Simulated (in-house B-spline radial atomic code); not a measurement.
# Gd¹²⁺: density, ELF and screening along the radius

How do the shells of Gd¹²⁺ show in real space, and how much do the settings move them?

The numbers are computed with in-house B-spline radial atomic code version 1 (several methods, spin-polarised, as named in each step; spherical all-electron atom at the radial basis limit), except any that are marked as measured or tabulated.

## (1) The system

```
element       : gadolinium (Z = 64)
charge        : +12
electrons     : 52
configuration : [Kr] 4d10 4f4 5s2
nucleus       : point (non-relativistic runs) or finite (X2C runs)
```

The outer shells:

[Kr] 4d10 4f4 5s2
```
[Kr] core
4d [↑↓][↑↓][↑↓][↑↓][↑↓]
4f [↑ ][↑ ][↑ ][↑ ][  ][  ][  ]
5s [↑↓]
```

Where spins are not typed, each open shell is filled with up spins first.

## (2) LDA (VWN5), non-rel.

Settings of the run:

```ini
Z = 64
electrons = 52.0
configuration = [Kr] 4d10 4f4 5s2
hamiltonian = nr
method = lda,vwn
spin_polarised = True
```

The run is started by

```sh
> python run_scf.py task.json out
```

One command runs all members of the session, one after another, from task.json.

Results of the run (chosen fields of its result record, rounded):

```text
status: converged
scf [iteration, energy, orbital gradient]:
  - [1, -10705.6876583, 2.47]
  - [2, -10751.2537244, 1.39]
  - [3, -10773.1018721, 0.35]
  - [4, -10774.6486528, 0.0773]
  - [5, -10774.6950143, 0.0476]
  - [6, -10774.7234152, 0.00397]
  - [7, -10774.7234731, 0.000135]
  - [8, -10774.7234732, 3.14e-06]
  - [9, -10774.7234732, 3.27e-07]
energy [hartree]: {"total": -10774.7234732, "kinetic": 10770.559982, "nuclear": -25136.8583022, "coulomb": 3815.80207374, "xc": -224.227226785}
orbitals [hartree, bohr; first row names the columns]:
  - ["name", "occ", "eps", "<r>", "<r^2>", "<1/r>", "r_max", "density_at_nucleus", "spin_orbit_zeta"]
  - ["1s up", 1.0, -1736.9715, 0.023718, 0.00075193, 63.417, 0.015726, 81925.0, "-"]
  - ["1s down", 1.0, -1736.9719, 0.023718, 0.00075193, 63.417, 0.015726, 81925.0, "-"]
  - ["2s up", 1.0, -283.69506, 0.10098, 0.011958, 14.74, 0.086162, 8832.4, "-"]
  - ["2s down", 1.0, -283.69043, 0.10097, 0.011957, 14.741, 0.086161, 8832.8, "-"]
  - ["2p up", 3.0, -270.41134, 0.085611, 0.0088893, 14.771, 0.067031, "-", 14.735]
  - ["2p down", 3.0, -270.4087, 0.085608, 0.0088887, 14.772, 0.067031, "-", 14.735]
  - ["3s up", 1.0, -69.154459, 0.26079, 0.077487, 5.5555, 0.2401, 1863.6, "-"]
  - ["3s down", 1.0, -69.058791, 0.26061, 0.077378, 5.5603, 0.24, 1867.0, "-"]
  - ["3p up", 3.0, -63.224984, 0.25045, 0.072507, 5.4983, 0.22731, "-", 2.9856]
  - ["3p down", 3.0, -63.137241, 0.25025, 0.072388, 5.5033, 0.2272, "-", 2.9915]
  - ["3d up", 5.0, -52.132282, 0.22226, 0.05793, 5.3987, 0.18129, "-", 0.44947]
  - ["3d down", 5.0, -52.067289, 0.22202, 0.057799, 5.4033, 0.18118, "-", 0.45041]
  - ["4s up", 1.0, -20.074805, 0.57967, 0.37824, 2.411, 0.54413, 455.22, "-"]
  - ["4s down", 1.0, -19.913802, 0.58014, 0.37888, 2.4081, 0.54419, 453.87, "-"]
  - ["4p up", 3.0, -17.735148, 0.59045, 0.39519, 2.3259, 0.54834, "-", 0.68902]
  - ["4p down", 3.0, -17.575787, 0.59108, 0.39607, 2.3226, 0.54843, "-", 0.68654]
  - ["4d up", 5.0, -13.541059, 0.61414, 0.4342, 2.1455, 0.55174, "-", 0.08928]
  - ["4d down", 5.0, -13.384592, 0.61533, 0.43603, 2.1409, 0.55197, "-", 0.088798]
  - ["4f up", 4.0, -8.3137694, 0.66816, 0.52933, 1.8106, 0.52173, "-", 0.011539]
  - ["5s up", 1.0, -8.2293135, 1.1924, 1.5799, 1.1288, 1.1496, 118.13, "-"]
  - ["5s down", 1.0, -8.1551901, 1.1992, 1.5977, 1.1206, 1.1547, 116.04, "-"]
sum_r [bohr^k]: {"-1": 392.7634, "1": 20.92387, "2": 14.02388}
density_at_nucleus [bohr^-3]: 186388.2
spin_density_at_nucleus [bohr^-3]: -0.45754
mass_velocity [hartree]: -1397.349
darwin [hartree]: 997.8124
radius_at_0.001 [bohr]: 2.268
radius_enclosing_fraction [bohr]: {"0.5": 0.3045, "0.9": 0.8342, "0.99": 1.471}
slater [hartree]:
  F0(4f up,4f up): 1.3606
  F2(4f up,4f up): 0.68397
  F4(4f up,4f up): 0.43735
  F6(4f up,4f up): 0.3171
  F0(4f up,5s up): 0.89608
  G3(4f up,5s up): 0.1197
  F0(4f up,5s down): 0.89183
  F0(5s up,5s up): 0.75176
  F0(5s up,5s down): 0.74963
  F0(5s down,5s down): 0.74754
```

It took 0.23 s on 1 thread, shared host.

radius_at_0.001 is where the density falls to 0.001 electrons per bohr³.

The record's radial tables, every 2nd point:

```csv
r (bohr),4πr²n (1/bohr),ELF,screened charge r·V (e),reduced gradient s,4πr²(n↑−n↓)
0.00354,18.66,0.9989,62.62,0.4201,-0.00005
0.00530,33.43,0.9979,61.96,0.4512,-0.00010
0.00795,53.75,0.9948,61.00,0.5005,-0.0002016
0.0119,73.54,0.9801,59.65,0.5760,-0.0004581
0.0178,81.49,0.8818,57.81,0.6722,-0.001175
0.0267,75.00,0.4783,55.33,0.6697,-0.003030
0.0401,78.41,0.3538,52.00,0.3658,-0.006271
0.0600,104.5,0.6774,47.72,0.2963,-0.007408
0.0900,103.9,0.6296,42.50,0.4576,0.008294
0.135,86.39,0.3647,36.52,0.3098,0.1439
0.202,97.10,0.7115,30.06,0.3139,0.9315
0.303,54.21,0.3967,24.01,0.6142,3.292
0.454,45.02,0.5187,18.46,0.1686,6.066
0.680,35.95,0.7084,14.24,0.5450,5.315
1.02,9.255,0.2515,12.49,1.040,1.961
1.53,1.670,0.3013,12.05,2.052,0.1996
2.29,0.05768,0.09516,12.00,10.17,0.001672
3.43,0.00008,0.0001165,12.00,134.9,0.00000
```

## (3) PBE, non-rel.

Settings of the run:

```ini
Z = 64
electrons = 52.0
configuration = [Kr] 4d10 4f4 5s2
hamiltonian = nr
method = pbe,pbe
spin_polarised = True
```

From the record:

```text
status: converged
iterations: 9
energy [hartree]: {"total": -10781.4480308, "kinetic": 10778.6457353, "nuclear": -25145.5914354, "coulomb": 3816.5216722, "xc": -231.024002952}
orbitals [hartree, bohr; first row names the columns]:
  - ["name", "occ", "eps", "<r>"]
  - ["1s up", 1.0, -1738.4693, 0.023702]
  - ["1s down", 1.0, -1738.4696, 0.023702]
  - ["2s up", 1.0, -283.87509, 0.10092]
  - ["2s down", 1.0, -283.87254, 0.10091]
  - ["2p up", 3.0, -270.47883, 0.085589]
  - ["2p down", 3.0, -270.47761, 0.085587]
  - ["3s up", 1.0, -69.193593, 0.2605]
  - ["3s down", 1.0, -69.098696, 0.26029]
  - ["3p up", 3.0, -63.232409, 0.25026]
  - ["3p down", 3.0, -63.146077, 0.25003]
  - ["3d up", 5.0, -52.1207, 0.22216]
  - ["3d down", 5.0, -52.058564, 0.22191]
  - ["4s up", 1.0, -20.105744, 0.57923]
  - ["4s down", 1.0, -19.940485, 0.57964]
  - ["4p up", 3.0, -17.75172, 0.59018]
  - ["4p down", 3.0, -17.587506, 0.59074]
  - ["4d up", 5.0, -13.541455, 0.614]
  - ["4d down", 5.0, -13.378755, 0.61512]
  - ["4f up", 4.0, -8.2992721, 0.66797]
  - ["5s up", 1.0, -8.2042037, 1.1942]
  - ["5s down", 1.0, -8.1240815, 1.2014]
sum_r [bohr^k]: {"-1": 392.8999, "1": 20.91955, "2": 14.02039}
```

Wall time 0.07 s (1 thread, shared host).

Fields along the radius, from the same record (one point in 4):

```
r (bohr)  4πr²n (1/bohr)     ELF  screened charge r·V (e)  reduced gradient s  4πr²(n↑−n↓)
 0.00354           18.70  0.9989                    62.62              0.4201     -0.00004
 0.00795           53.82  0.9948                    61.00              0.5006   -0.0001808
  0.0179           81.51  0.8786                    57.78              0.6738    -0.001253
  0.0401           78.40  0.3536                    52.00              0.3653    -0.006739
  0.0901           103.8  0.6286                    42.48              0.4585     0.007558
   0.202           97.22  0.7122                    30.05              0.3136       0.9238
   0.454           45.02  0.5192                    18.46              0.1657        6.064
    1.02           9.207  0.2495                    12.49               1.044        1.958
    2.29         0.05975  0.1025                    12.00               9.983     0.001606
```

## (4) Hartree-Fock, non-rel.

Settings of the run:

```ini
Z = 64
electrons = 52.0
configuration = [Kr] 4d10 4f4 5s2
hamiltonian = nr
method = hf
spin_polarised = True
```

From the record:

```text
status: converged
iterations: 10
energy [hartree]: {"total": -10779.1514711, "kinetic": 10779.1514104, "nuclear": -25145.7547253, "coulomb": 3814.87196518, "exact_exchange": -227.420121393}
orbitals [hartree, bohr; first row names the columns]:
  - ["name", "occ", "eps", "<r>"]
  - ["1s up", 1.0, -1755.7285, 0.023701]
  - ["1s down", 1.0, -1755.7296, 0.023701]
  - ["2s up", 1.0, -291.03418, 0.10083]
  - ["2s down", 1.0, -291.02858, 0.10082]
  - ["2p up", 3.0, -276.79979, 0.085645]
  - ["2p down", 3.0, -276.79687, 0.08564]
  - ["3s up", 1.0, -72.594442, 0.25954]
  - ["3s down", 1.0, -72.436568, 0.25919]
  - ["3p up", 3.0, -66.201208, 0.24977]
  - ["3p down", 3.0, -66.036732, 0.24932]
  - ["3d up", 5.0, -54.464748, 0.22199]
  - ["3d down", 5.0, -54.297268, 0.22131]
  - ["4s up", 1.0, -21.737019, 0.57718]
  - ["4s down", 1.0, -21.433855, 0.57773]
  - ["4p up", 3.0, -19.124045, 0.58999]
  - ["4p down", 3.0, -18.790976, 0.59089]
  - ["4d up", 5.0, -14.483142, 0.61396]
  - ["4d down", 5.0, -14.053192, 0.61646]
  - ["4f up", 4.0, -8.8873665, 0.66432]
  - ["5s up", 1.0, -8.3763106, 1.2087]
  - ["5s down", 1.0, -8.3105113, 1.216]
sum_r [bohr^k]: {"-1": 392.9024, "1": 20.92706, "2": 14.04484}
```

It took 0.11 s on 1 thread, shared host.

The record's radial tables, every 4th point:

```
r (bohr)  4πr²n (1/bohr)     ELF  screened charge r·V (e)  reduced gradient s  4πr²(n↑−n↓)
 0.00355           18.78  0.9989                    62.62              0.4200     -0.00007
 0.00798           54.04  0.9948                    60.99              0.5010   -0.0002716
  0.0179           81.54  0.8791                    57.78              0.6741    -0.001590
  0.0404           78.71  0.3567                    51.93              0.3595    -0.008519
  0.0907           103.4  0.6233                    42.39              0.4611     0.004268
   0.204           97.13  0.7188                    29.90              0.3201       0.9447
   0.459           45.36  0.5398                    18.32              0.1647        6.184
    1.03           8.756  0.2345                    12.47               1.067        1.839
    2.32         0.05554  0.1568                    12.00               10.23    0.0006871
```

## (5) exchange-only LDA, non-rel.

Settings: those of step 4 with these lines changed.

```diff
@@ -4,3 +4,3 @@
 hamiltonian = nr
-method = hf
+method = lda,
 spin_polarised = True
```

From the record:

```text
status: converged
iterations: 9
energy [hartree]: {"total": -10769.1162879, "kinetic": 10769.1162373, "nuclear": -25134.3489982, "coulomb": 3814.69379808, "xc": -218.577325082}
orbitals [hartree, bohr; first row names the columns]:
  - ["name", "occ", "eps", "<r>"]
  - ["1s up", 1.0, -1736.8371, 0.023718]
  - ["1s down", 1.0, -1736.8375, 0.023718]
  - ["2s up", 1.0, -283.58341, 0.10098]
  - ["2s down", 1.0, -283.57877, 0.10097]
  - ["2p up", 3.0, -270.29749, 0.085613]
  - ["2p down", 3.0, -270.2949, 0.08561]
  - ["3s up", 1.0, -69.059218, 0.26082]
  - ["3s down", 1.0, -68.957925, 0.26062]
  - ["3p up", 3.0, -63.128757, 0.25048]
  - ["3p down", 3.0, -63.03593, 0.25026]
  - ["3d up", 5.0, -52.033967, 0.22229]
  - ["3d down", 5.0, -51.9654, 0.22203]
  - ["4s up", 1.0, -19.993397, 0.57983]
  - ["4s down", 1.0, -19.817352, 0.58025]
  - ["4p up", 3.0, -17.654122, 0.59066]
  - ["4p down", 3.0, -17.479619, 0.59123]
  - ["4d up", 5.0, -13.461093, 0.61449]
  - ["4d down", 5.0, -13.289285, 0.61562]
  - ["4f up", 4.0, -8.2364708, 0.66924]
  - ["5s up", 1.0, -8.1687036, 1.1941]
  - ["5s down", 1.0, -8.081166, 1.2018]
sum_r [bohr^k]: {"-1": 392.7242, "1": 20.93739, "2": 14.05015}
```

Run time: 0.06 s. Hardware: 1 thread, shared host.

Fields along the radius, from the same record (one point in 4):

| r (bohr) | 4πr²n (1/bohr) | ELF | screened charge r·V (e) | reduced gradient s | 4πr²(n↑−n↓) |
| --- | --- | --- | --- | --- | --- |
| 0.00354 | 18.66 | 0.9989 | 62.62 | 0.4201 | -0.00006 |
| 0.00795 | 53.75 | 0.9948 | 61.00 | 0.5005 | -0.0002377 |
| 0.0179 | 81.47 | 0.8787 | 57.78 | 0.6734 | -0.001372 |
| 0.0401 | 78.40 | 0.3537 | 52.01 | 0.3658 | -0.007235 |
| 0.0901 | 103.8 | 0.6287 | 42.48 | 0.4579 | 0.006247 |
| 0.202 | 97.09 | 0.7114 | 30.06 | 0.3139 | 0.9244 |
| 0.454 | 44.98 | 0.5183 | 18.47 | 0.1686 | 6.048 |
| 1.02 | 9.267 | 0.2518 | 12.49 | 1.039 | 1.974 |
| 2.29 | 0.05925 | 0.09642 | 12.00 | 10.02 | 0.001494 |

## (6) Results

| run | total energy (hartree) | highest level (eV) | radius holding 50 / 90 / 99 % (bohr) | radius at n = 0.001 (bohr) | ELF minima on the full grid (bohr) |
| --- | --- | --- | --- | --- | --- |
| LDA (VWN5), non-rel. | -10774.7235 | -221.91 | 0.304 / 0.834 / 1.47 | 2.27 | 0.033, 0.14, 0.37, 1.2 |
| PBE, non-rel. | -10781.4480 | -221.07 | 0.304 / 0.833 / 1.47 | 2.27 | 0.033, 0.14, 0.37, 1.2 |
| Hartree-Fock, non-rel. | -10779.1515 | -226.14 | 0.304 / 0.832 / 1.48 | 2.29 | 0.033, 0.14, 0.38, 1.3 |
| exchange-only LDA, non-rel. | -10769.1163 | -219.90 | 0.305 / 0.835 / 1.47 | 2.27 | 0.033, 0.14, 0.37, 1.2 |

In the first run ELF has 4 minima on the grid, which mark the borders between shells. On the record's full grid the screened charge (r times the electrostatic potential) falls from 63.9 near the nucleus to 12.00 at 4.2 bohr; far out it tends to the net charge, 12. The grid is coarse (about 22 % a step), so the places of minima are rough.

Members of this set that are not shown: 5 used exact exchange with fractional occupations of an open shell, which is unsound here.
